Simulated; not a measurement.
# Y3Ge2F: from a guess to a relaxed structure

The task: take a trial cell of Y3Ge2F to zero force and stress.

Method: DFT PBE, scalar-relativistic, plane waves, PAW.

## Step 1: Starting point

The structure is trigonal, space group P-3m1 (No. 164). Conventional cell: a = 3.655 Å, b = 3.655 Å, c = 9.331 Å, α = 90.00°, β = 90.00°, γ = 120.00°. Y (site symmetry 3m) is surrounded by 3 F at 2.61 Å and 3 Ge at 2.64 Å. Around Y (site symmetry -3m) lie 6 Ge at 2.61 Å. Around Ge (site symmetry 3m) lie 6 Y at 2.61 to 2.64 Å. F (site symmetry -3m) has 6 Y at 2.61 Å in its first shell of neighbours.

Coordinates:

```cif
data_structure
_symmetry_space_group_name_H-M 'P-3m1'
_symmetry_Int_Tables_number 164
_cell_length_a 3.6553
_cell_length_b 3.6553
_cell_length_c 9.3307
_cell_angle_alpha 90.000
_cell_angle_beta 90.000
_cell_angle_gamma 120.000
_cell_volume 107.96
loop_
_atom_site_label
_atom_site_type_symbol
_atom_site_symmetry_multiplicity
_atom_site_Wyckoff_symbol
_atom_site_fract_x
_atom_site_fract_y
_atom_site_fract_z
_atom_site_occupancy
Y1 Y 2 d 0.33333 0.66667 0.66500 1
Y2 Y 1 a 0.00000 0.00000 0.00000 1
Ge1 Ge 2 d 0.33333 0.66667 0.16470 1
F1 F 1 b 0.00000 0.00000 0.50000 1
```

Recipe of the guess: species swapped into a database cell of NaFe2O3 (P-3m1, No. 164), with F on the Na sites, Ge on the Fe sites and Y on the O sites. The dimensions are guesses.

## Step 2: A first look at the guess

File input.yaml:

```yaml
crystal:
  lattice:
    - [3.65525335, 0.0, 0.0]
    - [-1.82762667, 3.16554226, 0.0]
    - [0.0, 0.0, 9.33067296]
  atoms:
    - { symbol: "Y", position: [0.33333333, 0.66666667, 0.66500002] }
    - { symbol: "Y", position: [0.66666667, 0.33333333, 0.33499998] }
    - { symbol: "Y", position: [0.0, 0.0, 0.0] }
    - { symbol: Ge, position: [0.33333333, 0.66666667, 0.1647] }
    - { symbol: Ge, position: [0.66666667, 0.33333333, 0.8353] }
    - { symbol: F, position: [0.0, 0.0, 0.5] }
basis:
  ecutwfc: 420
kpoints:
  mp_grid: { grid: [6, 6, 2] }
hamiltonian:
  xc: pbe
scf:
  occupations: { method: gaussian, width: 0.1 }
  lower_state_search: "off"
output:
  forces: true
  stress: true
  eigenvalues: true
```

Launch:

```
> dft run input.yaml --threads 1 --pin off --max-ram 2560MiB --backend cpu --events-out ev --progress --plain --runs-dir out
```

Log, cut to the lines that bear on the results:

```text
[...]
SCF converged after 8 iterations
Free energy (F): -20947.019923 eV
[...]
E sigma→0 (E₀):  -20947.008026 eV
Entropy (-TS):   -0.023795 eV (-3.966 meV/atom)
Fermi energy:    13.593454 eV
[...]
--- Forces (eV/Å), atoms counted from 1 ---
  atom   1  Y     -0.00000000     0.00000000    -1.70881619
  atom   2  Y      0.00000000    -0.00000000     1.70881619
  atom   3  Y     -0.00000000    -0.00000000     0.00000000
  atom   4  Ge     0.00000000     0.00000000     1.09194035
  atom   5  Ge    -0.00000000     0.00000000    -1.09194035
  atom   6  F      0.00000000     0.00000000     0.00000000
[...]
--- Stress (GPa, compression-positive) ---
       28.354865       0.000000       0.000000
        0.000000      28.354865      -0.000000
        0.000000      -0.000000      24.601109
  P = ⅓ Tr σ = 27.1036 GPa (271.036 kbar)
--- Band table (eV; the first three rows and the last of 14) ---
[...]
```

It took 3.1 s on 1 thread of Intel Xeon at 2.60GHz (Ice Lake), shared host; peak memory 0.44 GiB.

The probe gives pressure 27.1 GPa, largest force 1.71 eV/Å, gap on this mesh none (metal). A guess like this is first relaxed loosely on the coarse mesh.

## Step 3: Rough relaxation on the coarse mesh

Changes to input.yaml since step 2:

```diff
@@ -25 +25,6 @@
   eigenvalues: true
+relax:
+  adjacent_minimum: "off"
+  f_tol: 0.04
+  max_steps: 70
+  cell: { stress_tol: 0.4 }
```

Launch:

```
> dft run input.yaml --threads 1 --pin off --max-ram 2560MiB --backend cpu --events-out ev --progress --plain --runs-dir out
```

Log:

```text
Warning: RAYON_NUM_THREADS=1 ignored (pool sized by the plan → 1); use --threads N
Engine: dft, x86_64-unknown-linux-gnu
Pseudopotentials: kind: paw
Pseudopotential: Y, paw, valence charge 11, recommended cutoff 420 eV (normal), Y.paw
Pseudopotential: Ge, paw, valence charge 14, recommended cutoff 420 eV (normal), Ge.paw
Pseudopotential: F, paw, valence charge 7, recommended cutoff 420 eV (normal), F.paw
Functional definition: PBE
  parameter kappa = 0.804
  parameter beta = 0.06672455060314922
  exchange = pbe_x(kappa = kappa, mu = beta*pi^2/3)
  correlation = pbe_c(beta = beta)
Crystal: 6 atoms, lattice volume = 107.964 Å³
Basis set: ecut = 420 eV, 2059 PW (Γ), exchange–correlation on 50×50×128 points (8 copies of the dense FFT grid, shifted against one another)
Bands: 41, of which v1, the nominal top of the filled ones, is band 34 counted from 1 (33 counted from 0)
Symmetry: 12 space group operations
Space group: P-3m1 (ITA 164), of the structure as read, at distance tolerance 4.8e-5 Å
k-points: 14 of 72
Non-local potential: Y, projectors of the file, l = 0: 3, l = 1: 2, l = 2: 2, l = 3: 1
Non-local potential: Ge, projectors of the file, l = 0: 2, l = 1: 2, l = 2: 3, l = 3: 1
Non-local potential: F, projectors of the file, l = 0: 2, l = 1: 2, l = 2: 1
PAW form: soft (Blöchl's): semilocal exchange-correlation on the pseudo side does not see the compensation charge
PAW one-centre angular grid: Y, 590 points (default); XC on 64 Gauss nodes
PAW one-centre angular grid: Ge, 590 points (default); XC on 64 Gauss nodes
PAW one-centre angular grid: F, 110 points (default); XC on 64 Gauss nodes
Initial density: superposition of atomic densities (neutral atoms: chi_scale 0, normalization atom), corrected by the library's trained network
Initial wavefunctions: pseudopotential atomic-orbital guess
Functional: x = pbe(κ = 0.804, μ = 0.2195149727645171), c = pbe(β = 0.06672455060314922)
SCF iter   1: F=—  HF=-20947.027288 eV  |F-HF|=—  |Δ(HF+E_count)|=         —  Δρ=3.99e-3  dr2=4.43e-2  ethr=1.77e-3  ⟨swp⟩=6.1  Hψ=2195  notcnv=0
preconditioner: auto → Kerker (q_TF=auto, 2.526 Å⁻¹)  [metal: Δε(μ)=0.015 eV  Ē_g=18.757 eV  σ=0.100 eV  W_gap=0.09  n_scr=36 (ndim 8)  ℏωp=28.1 eV  f_vac=0.000  D(μ)=4.80/eV (n_scr^D=50)]
SCF iter   2: F=—  HF=-20947.022027 eV  |F-HF|=—  |Δ(HF+E_count)|=   5.26e-3  Δρ=2.14e-3  dr2=1.41e-2  ethr=6.51e-5  ⟨swp⟩=1.2  Hψ=690  notcnv=0
SCF iter   3: F=—  HF=-20947.020378 eV  |F-HF|=—  |Δ(HF+E_count)|=   1.65e-3  Δρ=1.41e-3  dr2=2.02e-3  ethr=2.07e-5  ⟨swp⟩=2.0  Hψ=688  notcnv=0
SCF iter   4: F=—  HF=-20947.019947 eV  |F-HF|=—  |Δ(HF+E_count)|=   4.32e-4  Δρ=3.23e-4  dr2=2.59e-4  ethr=2.97e-6  ⟨swp⟩=2.0  Hψ=959  notcnv=0
SCF iter   5: F=—  HF=-20947.019917 eV  |F-HF|=—  |Δ(HF+E_count)|=   2.97e-5  Δρ=1.37e-4  dr2=1.63e-5  ethr=3.82e-7  ⟨swp⟩=3.0  Hψ=984  notcnv=0
SCF iter   6: F=—  HF=-20947.019924 eV  |F-HF|=—  |Δ(HF+E_count)|=   7.04e-6  Δρ=4.91e-5  dr2=3.00e-6  ethr=2.40e-8  ⟨swp⟩=2.0  Hψ=973  notcnv=0
SCF iter   7: F=—  HF=-20947.019923 eV  |F-HF|=—  |Δ(HF+E_count)|=   6.49e-7  Δρ=1.61e-5  dr2=4.25e-7  ethr=4.41e-9  ⟨swp⟩=2.0  Hψ=969  notcnv=0
SCF iter   8: F=-20947.019923 eV  HF=-20947.019923 eV  |F-HF|=8.62e-9  |Δ(HF+E_count)|=   9.24e-9  Δρ=3.76e-6  dr2=2.47e-8  ethr=1.47e-10  ⟨swp⟩=8.6  Hψ=2066  notcnv=0
SCF 1 converged in 8 iterations: F = -20947.019923 eV  dr2 = 2.47e-8
relax step   1: F+E_penalty+E_count = -20947.01992338 eV  Δ(F+E_penalty+E_count) = +0.000e0 eV  max|allowed force component| = 1.709e0 eV/Å  Δτ_max = 0.0000 Å  P = +27.104 GPa  Ω = 107.964 Å³  (8 SCF iters, dr2 threshold 1.00e-7 eV, accepted)
Crystal: 6 atoms, lattice volume = 123.264 Å³
Basis set: ecut = 420 eV, 2433 PW (Γ), exchange–correlation on 50×50×128 points (8 copies of the dense FFT grid, shifted against one another)
Initial density: handed on by an earlier stage of this run
Initial wavefunctions: those handed on with the density
SCF iter   1: F=—  HF=-20951.687965 eV  |F-HF|=—  |Δ(HF+E_count)|=         —  Δρ=4.76e-2  dr2=3.84e1  ethr=3.10e-3  ⟨swp⟩=8.9  Hψ=2568  notcnv=0
preconditioner: auto → Kerker (q_TF=auto, 2.471 Å⁻¹)  [metal: Δε(μ)=0.038 eV  Ē_g=17.738 eV  σ=0.100 eV  W_gap=0.21  n_scr=36 (ndim 8)  ℏωp=25.9 eV  f_vac=0.000  D(μ)=5.26/eV (n_scr^D=50)]
SCF iter   2: F=—  HF=-20950.013661 eV  |F-HF|=—  |Δ(HF+E_count)|=    1.67e0  Δρ=2.53e-2  dr2=1.41e1  ethr=3.10e-3  ⟨swp⟩=2.4  Hψ=782  notcnv=0  defer=20
preconditioner: auto → Resta (q_TF=auto, 2.471 Å⁻¹)  ε∞=3.1  [insulator: Δε(μ)=0.147 eV  Ē_g=17.920 eV  σ=0.100 eV  W_gap=0.52  n_scr=36 (ndim 8)  ℏωp=25.9 eV  f_vac=0.000  D(μ)=1.24/eV (n_scr^D=4)  ε∞_Penn≈3.1]
SCF iter   3: F=—  HF=-20948.938019 eV  |F-HF|=—  |Δ(HF+E_count)|=    1.08e0  Δρ=8.57e-3  dr2=2.68e-1  ethr=3.10e-3  ⟨swp⟩=3.7  Hψ=1087  notcnv=0  defer=20
SCF iter   4: F=—  HF=-20948.904382 eV  |F-HF|=—  |Δ(HF+E_count)|=   3.36e-2  Δρ=3.49e-3  dr2=1.72e-2  ethr=3.94e-4  ⟨swp⟩=2.2  Hψ=845  notcnv=0  defer=22
SCF iter   5: F=—  HF=-20948.901499 eV  |F-HF|=—  |Δ(HF+E_count)|=   2.88e-3  Δρ=1.22e-3  dr2=1.70e-3  ethr=2.52e-5  ⟨swp⟩=2.0  Hψ=991  notcnv=0  defer=21
SCF iter   6: F=—  HF=-20948.900873 eV  |F-HF|=—  |Δ(HF+E_count)|=   6.26e-4  Δρ=3.99e-4  dr2=8.18e-4  ethr=2.50e-6  ⟨swp⟩=2.0  Hψ=936  notcnv=0  defer=21
SCF iter   7: F=—  HF=-20948.900807 eV  |F-HF|=—  |Δ(HF+E_count)|=   6.68e-5  Δρ=9.10e-5  dr2=1.30e-5  ethr=1.20e-6  ⟨swp⟩=2.8  Hψ=900  notcnv=0  defer=21
SCF iter   8: F=—  HF=-20948.900954 eV  |F-HF|=—  |Δ(HF+E_count)|=   1.47e-4  Δρ=3.27e-5  dr2=2.27e-6  ethr=1.90e-8  ⟨swp⟩=2.0  Hψ=753  notcnv=0  defer=21
SCF iter   9: F=-20948.900954 eV  HF=-20948.900954 eV  |F-HF|=3.75e-9  |Δ(HF+E_count)|=   2.06e-7  Δρ=6.91e-6  dr2=7.02e-8  ethr=8.82e-10  ⟨swp⟩=11.5  Hψ=2621  notcnv=0
SCF 2 converged in 9 iterations: F = -20948.900954 eV  dr2 = 7.02e-8
relax step   2: F+E_penalty+E_count = -20948.90095402 eV  Δ(F+E_penalty+E_count) = -1.881e0 eV  max|allowed force component| = 7.959e-1 eV/Å  Δτ_max = 0.0937 Å  P = +7.989 GPa  Ω = 123.264 Å³  energy of the carried Pulay correction = -1.142e-2 eV  (9 SCF iters, dr2 threshold 6.00e-7 eV, accepted)
Crystal: 6 atoms, lattice volume = 132.838 Å³
Basis set: ecut = 420 eV, 2611 PW (Γ), exchange–correlation on 50×50×128 points (8 copies of the dense FFT grid, shifted against one another)
iter 1 solved again at ethr=2.63e-3 eV; its pass at ethr=3.10e-3 eV (dr2=1.79e0 eV) is discarded
SCF iter   1: F=—  HF=-20949.495266 eV  |F-HF|=—  |Δ(HF+E_count)|=         —  Δρ=1.49e-2  dr2=1.79e0  ethr=2.63e-3  ⟨swp⟩=1.0  Hψ=3316  notcnv=0
preconditioner: auto → Kerker (q_TF=auto, 2.440 Å⁻¹)  [metal: Δε(μ)=0.041 eV  Ē_g=17.997 eV  σ=0.100 eV  W_gap=0.23  n_scr=36 (ndim 8)  ℏωp=25.0 eV  f_vac=0.000  D(μ)=5.15/eV (n_scr^D=38)]
SCF iter   2: F=—  HF=-20949.358461 eV  |F-HF|=—  |Δ(HF+E_count)|=   1.37e-1  Δρ=7.11e-3  dr2=5.23e-1  ethr=2.63e-3  ⟨swp⟩=2.1  Hψ=669  notcnv=0
SCF iter   3: F=—  HF=-20949.311000 eV  |F-HF|=—  |Δ(HF+E_count)|=   4.75e-2  Δρ=3.77e-3  dr2=8.72e-2  ethr=7.69e-4  ⟨swp⟩=1.3  Hψ=695  notcnv=0  defer=9
SCF iter   4: F=—  HF=-20949.298809 eV  |F-HF|=—  |Δ(HF+E_count)|=   1.22e-2  Δρ=1.63e-3  dr2=6.56e-3  ethr=1.28e-4  ⟨swp⟩=2.0  Hψ=663  notcnv=0  defer=9
SCF iter   5: F=—  HF=-20949.297623 eV  |F-HF|=—  |Δ(HF+E_count)|=   1.19e-3  Δρ=5.09e-4  dr2=3.55e-4  ethr=9.65e-6  ⟨swp⟩=2.0  Hψ=1109  notcnv=0  defer=22
SCF iter   6: F=—  HF=-20949.297639 eV  |F-HF|=—  |Δ(HF+E_count)|=   1.59e-5  Δρ=1.80e-4  dr2=5.39e-5  ethr=5.22e-7  ⟨swp⟩=2.0  Hψ=964  notcnv=0  defer=22
SCF iter   7: F=—  HF=-20949.297622 eV  |F-HF|=—  |Δ(HF+E_count)|=   1.73e-5  Δρ=8.53e-5  dr2=1.19e-5  ethr=7.93e-8  ⟨swp⟩=2.0  Hψ=967  notcnv=0  defer=22
SCF iter   8: F=—  HF=-20949.297620 eV  |F-HF|=—  |Δ(HF+E_count)|=   2.45e-6  Δρ=2.79e-5  dr2=2.16e-6  ethr=1.75e-8  ⟨swp⟩=2.0  Hψ=965  notcnv=0  defer=22
SCF iter   9: F=-20949.297620 eV  HF=-20949.297620 eV  |F-HF|=5.07e-8  |Δ(HF+E_count)|=   5.41e-9  Δρ=7.26e-6  dr2=1.62e-7  ethr=8.82e-10  ⟨swp⟩=10.5  Hψ=2529  notcnv=0
SCF 3 converged in 9 iterations: F = -20949.297620 eV  dr2 = 1.62e-7
relax step   3: F+E_penalty+E_count = -20949.29761959 eV  Δ(F+E_penalty+E_count) = -3.967e-1 eV  max|allowed force component| = 4.822e-1 eV/Å  Δτ_max = 0.0383 Å  P = +1.710 GPa  Ω = 132.838 Å³  energy of the carried Pulay correction = -1.784e-2 eV  (9 SCF iters, dr2 threshold 6.00e-7 eV, accepted)
[... 14 lines left out ...]
relax step   4: F+E_penalty+E_count = -20949.38149788 eV  Δ(F+E_penalty+E_count) = -8.388e-2 eV  max|allowed force component| = 1.741e-1 eV/Å  Δτ_max = 0.0912 Å  P = +0.147 GPa  Ω = 133.897 Å³  energy of the carried Pulay correction = -1.852e-2 eV  (9 SCF iters, dr2 threshold 6.00e-7 eV, accepted)
[... 11 lines left out ...]
relax step   5: F+E_penalty+E_count = -20949.38767225 eV  Δ(F+E_penalty+E_count) = -6.174e-3 eV  max|allowed force component| = 5.409e-2 eV/Å  Δτ_max = 0.0173 Å  P = -0.124 GPa  Ω = 134.663 Å³  energy of the carried Pulay correction = -1.901e-2 eV  (6 SCF iters, dr2 threshold 6.00e-7 eV, accepted)
[... 10 lines left out ...]
relax step   6: F+E_penalty+E_count = -20949.38834483 eV  Δ(F+E_penalty+E_count) = -6.726e-4 eV  max|allowed force component| = 1.118e-2 eV/Å  Δτ_max = 0.0042 Å  P = -0.015 GPa  Ω = 134.548 Å³  energy of the carried Pulay correction = -1.893e-2 eV  (6 SCF iters, dr2 threshold 1.83e-7 eV, accepted)
[... 13 lines left out ...]
relax step   7: F+E_penalty+E_count = -20949.50964244 eV  Δ(F+E_penalty+E_count) = -1.213e-1 eV  max|allowed force component| = 1.109e-2 eV/Å  Δτ_max = 0.0000 Å  P = +1.268 GPa  Ω = 134.548 Å³  stress off target by 1.68e0 GPa  SCF on the basis re-selected at this cell (its energy is not comparable with the rows above)  (8 SCF iters)
[... 13 lines left out ...]
relax step   8: F+E_penalty+E_count = -20949.52948179 eV  Δ(F+E_penalty+E_count) = -1.984e-2 eV  max|allowed force component| = 2.517e-2 eV/Å  Δτ_max = 0.0110 Å  P = +0.380 GPa  Ω = 136.381 Å³  energy of the carried Pulay correction = -1.166e-3 eV  (7 SCF iters, dr2 threshold 6.00e-7 eV, accepted)
[... 12 lines left out ...]
relax step   9: F+E_penalty+E_count = -20949.53157378 eV  Δ(F+E_penalty+E_count) = -2.092e-3 eV  max|allowed force component| = 8.440e-3 eV/Å  Δτ_max = 0.0111 Å  P = -0.101 GPa  Ω = 137.396 Å³  energy of the carried Pulay correction = -1.881e-3 eV  (7 SCF iters, dr2 threshold 6.00e-7 eV, accepted)
iter 1 solved again at ethr=1.23e-7 eV; its pass at ethr=3.10e-3 eV (dr2=8.38e-5 eV) is discarded
SCF iter   1: F=—  HF=-20949.530614 eV  |F-HF|=—  |Δ(HF+E_count)|=         —  Δρ=5.94e-4  dr2=1.48e-5  ethr=1.23e-7  ⟨swp⟩=3.0  Hψ=3381  notcnv=0
preconditioner: auto → Kerker (q_TF=auto, 2.427 Å⁻¹)  [metal: Δε(μ)=0.084 eV  Ē_g=18.216 eV  σ=0.100 eV  W_gap=0.44  n_scr=36 (ndim 8)  ℏωp=24.9 eV  f_vac=0.000  D(μ)=2.16/eV (n_scr^D=4)]
SCF iter   2: F=—  HF=-20949.533337 eV  |F-HF|=—  |Δ(HF+E_count)|=   2.72e-3  Δρ=2.99e-4  dr2=3.86e-6  ethr=2.17e-8  ⟨swp⟩=2.0  Hψ=990  notcnv=0
SCF iter   3: F=—  HF=-20949.534223 eV  |F-HF|=—  |Δ(HF+E_count)|=   8.86e-4  Δρ=6.85e-5  dr2=5.85e-7  ethr=5.67e-9  ⟨swp⟩=2.0  Hψ=983  notcnv=0
SCF iter   4: F=—  HF=-20949.534263 eV  |F-HF|=—  |Δ(HF+E_count)|=   4.02e-5  Δρ=2.83e-6  dr2=1.06e-8  ethr=8.61e-10  ⟨swp⟩=2.0  Hψ=942  notcnv=0
SCF iter   5: F=-20949.534263 eV  HF=-20949.534263 eV  |F-HF|=1.93e-9  |Δ(HF+E_count)|=   3.17e-9  Δρ=1.22e-6  dr2=3.05e-9  ethr=5.65e-12  ⟨swp⟩=4.5  Hψ=1828  notcnv=0
SCF 10 converged in 5 iterations: F = -20949.534263 eV  dr2 = 3.05e-9
relax step  10: F+E_penalty+E_count = -20949.53426291 eV  Δ(F+E_penalty+E_count) = -2.689e-3 eV  max|allowed force component| = 8.253e-3 eV/Å  Δτ_max = 0.0000 Å  P = -0.089 GPa  Ω = 137.396 Å³  stress off target by 1.38e-1 GPa  SCF on the basis re-selected at this cell (its energy is not comparable with the rows above)  (5 SCF iters)
basis re-selected at this cell: Δ(F+E_penalty+E_count) = -2.689e-3 eV, ΔP = +0.012 GPa vs the last step (what re-selecting the basis moved, of the pressure what is left beyond the Pulay correction that the steps carried, after the strain that the cell walked since its last selection, with what the two solves' SCF thresholds leave and, on support functions, any second-order correction that the steps lacked; it is no measure of the basis error at this ecutwfc). This SCF's stress stands 1.38e-1 GPa from its target on what of the cell is left free (relax.cell.stress_tol is 4.00e-1 GPa) and its largest allowed force component is 8.25e-3 eV/Å (relax.f_tol is 4.00e-2 eV/Å): within both
SCF converged after 5 iterations
Free energy (F): -20949.534263 eV
Harris-Foulkes:  -20949.534263 eV  (|F-HF|=1.93e-9)
Internal energy: -20949.523469 eV  (E = F + TS)
E sigma→0 (E₀):  -20949.528866 eV
Entropy (-TS):   -0.010794 eV (-1.799 meV/atom)
Fermi energy:    9.853723 eV
--- Per-component energies (eV) ---
  E_band       = -589.397174
  E_kinetic    = 1345.523314
  E_local      = -7107.293528  (includes V_loc(G=0)·N_el)
  E_nonlocal   = 1058.140030
  E_hartree    = 2897.633601
  E_xc         = -753.642434
  E_vxc        = -832.242332  (∫ρ·V_xc dr)
  E_paw        = -12714.295791  (= ΣΔE_a)
  E_vpaw       = -848.796071  (= ΣTr[D̂ρ^β])
  E_aug_tail   = 0.002784  (compensation charges beyond the density's cutoff)
  E_ewald      = -5675.591446
  E_smearing   = -0.010794  (= −TS)
  E_closure    = -0.000000  (closes the sum)
  Σ components = -20949.534263   (vs F -20949.534263, Δ=0.00e0)
--- Forces (eV/Å), atoms counted from 1 ---
  atom   1  Y      0.00000000     0.00000000     0.00216304
  atom   2  Y     -0.00000000    -0.00000000    -0.00216304
  atom   3  Y     -0.00000000     0.00000000     0.00000000
  atom   4  Ge     0.00000000     0.00000000     0.00825299
  atom   5  Ge    -0.00000000    -0.00000000    -0.00825299
  atom   6  F      0.00000000    -0.00000000     0.00000000
  max |Σ_I F_I| component: 9.25e-18 eV/Å
--- Stress (GPa, compression-positive) ---
       -0.065149       0.000000      -0.000000
       -0.000000      -0.065149      -0.000000
       -0.000000      -0.000000      -0.137871
  P = ⅓ Tr σ = -0.0894 GPa (-0.894 kbar)
--- Band table (eV; the first three rows and the last of 14) ---
  k-point 0: bands = ["-33.0918", "-33.0650", "-32.2844", "-14.8491", "-13.3488", "-13.3488", "-13.3433", "-13.3433", "-13.2631", "-13.2549", "-13.1994", "-13.1994", "-13.1975", "-13.1975", "-13.0721", "-13.0190", "-12.9232", "-12.9232", "-12.8949", "-12.8949", "-12.2680", "-12.2400", "-12.2400", "1.3615", "2.0723", "3.3657", "3.3657", "3.8492", "6.6824", "9.0208", "9.0549", "9.0549", "10.0289", "10.0289", "10.5644", "10.7916", "10.7916", "12.0425", "12.4627", "12.4627", "12.7939"]
  k-point 1: bands = ["-33.0917", "-33.0650", "-32.2844", "-14.8492", "-13.3606", "-13.3606", "-13.3304", "-13.3304", "-13.2716", "-13.2474", "-13.1993", "-13.1993", "-13.1976", "-13.1976", "-13.0723", "-13.0167", "-12.9316", "-12.9316", "-12.8876", "-12.8876", "-12.2692", "-12.2400", "-12.2400", "1.3538", "2.1649", "3.3653", "3.3653", "3.6186", "7.2218", "8.4248", "9.1265", "9.1265", "9.8927", "9.8927", "11.1526", "11.1526", "11.2133", "11.2210", "11.6367", "11.6367", "12.5313"]
  k-point 2: bands = ["-33.0887", "-33.0651", "-32.2830", "-14.8571", "-13.3505", "-13.3468", "-13.3406", "-13.3292", "-13.2553", "-13.2484", "-13.2020", "-13.1990", "-13.1983", "-13.1957", "-13.0944", "-13.0620", "-12.9366", "-12.9222", "-12.8969", "-12.8930", "-12.2734", "-12.2567", "-12.2456", "1.5713", "2.2099", "3.3575", "3.3731", "3.7767", "7.1110", "8.6477", "8.8683", "8.9620", "9.1422", "9.7444", "10.3966", "10.9094", "11.2727", "11.8302", "12.3104", "12.4471", "12.5584"]
  k-point 13: bands = ["-33.0716", "-33.0716", "-32.2780", "-14.8843", "-13.3405", "-13.3378", "-13.3378", "-13.3256", "-13.2158", "-13.2158", "-13.2072", "-13.2072", "-13.1935", "-13.1899", "-13.1330", "-13.1330", "-12.9862", "-12.9862", "-12.9318", "-12.8955", "-12.3265", "-12.3265", "-12.2177", "2.6495", "2.6495", "3.2519", "3.2519", "3.6894", "7.5754", "7.9103", "7.9103", "8.3777", "8.9359", "8.9359", "11.0947", "11.0947", "11.6031", "12.3773", "12.5031", "12.5031", "12.7585"]
--- Relaxed structure (8 steps of the walk, 8 accepted, 2 SCFs on fresh bases) ---
  F+E_penalty+E_count = -20949.53426291 eV   max|allowed force component| = 8.253e-3 eV/Å   (the final SCF, on the basis selected at the relaxed cell)
  cell:  # Å, volume = 137.3959 Å³
    - [4.195391613598409, -3.313327886714431e-9, 1.5392359654191112e-17]
    - [-2.0976958039297786, 3.633315717857074, -7.69617981656803e-18]
    - [3.9291687942489083e-17, -8.27748819020115e-32, 9.013599838596612]
  atoms:
    - { symbol: Y, position: [0.3333333333333332, 0.6666666666666664, 0.6521642432476212] }
    - { symbol: Y, position: [0.6666666666666666, 0.33333333333333326, 0.3478357567523786] }
    - { symbol: Y, position: [2.042832133794345e-34, 3.7856275853133853e-34, -4.957765950111583e-19] }
    - { symbol: Ge, position: [0.3333333333333332, 0.6666666666666664, 0.18893963161405478] }
    - { symbol: Ge, position: [0.6666666666666666, 0.33333333333333326, 0.811060368385945] }
    - { symbol: F, position: [0.0, 9.97107264445366e-35, 0.49999999999999994] }
```

Wall time 37 s (1 thread of Intel Xeon at 2.60GHz (Ice Lake), shared host); peak memory 0.5 GiB.

Step by step:

```
step  energy from step 1 (eV/cell)  largest force component (eV/Å)  pressure (GPa)  volume (Å³)
   1                        0.0000                          1.7088           27.10       107.96
   2                       -1.8810                          0.7959            7.99       123.26
   3                       -2.2777                          0.4822            1.71       132.84
   4                       -2.3616                          0.1741            0.15       133.90
   5                       -2.3677                          0.0541           -0.12       134.66
   6                       -2.3684                          0.0112           -0.02       134.55
   7                       -2.4897                          0.0111            1.27       134.55
   8                       -2.5096                          0.0252            0.38       136.38
   9                       -2.5117                          0.0084           -0.10       137.40
  10                       -2.5143                          0.0083           -0.09       137.40
```

Step 1 is the start. Steps 7, 10 each repeat the geometry before them on a plane-wave basis chosen anew, so the energy can jump there without any move.

|  | before | after | change |
| --- | --- | --- | --- |
| a (Å) | 3.655 | 4.195 | +14.8 % |
| b (Å) | 3.655 | 4.195 | +14.8 % |
| c (Å) | 9.331 | 9.014 | -3.4 % |
| volume (Å³/atom) | 17.99 | 22.90 | +27.3 % |
| shortest distance (Å) | 2.611 | 2.784 | +6.6 % |
| space group (0.01 Å) | P-3m1 | P-3m1 | same |


The run keeps the 12 symmetry operations of the start, so it could not have lowered the symmetry.

[end of part 1 of 2]
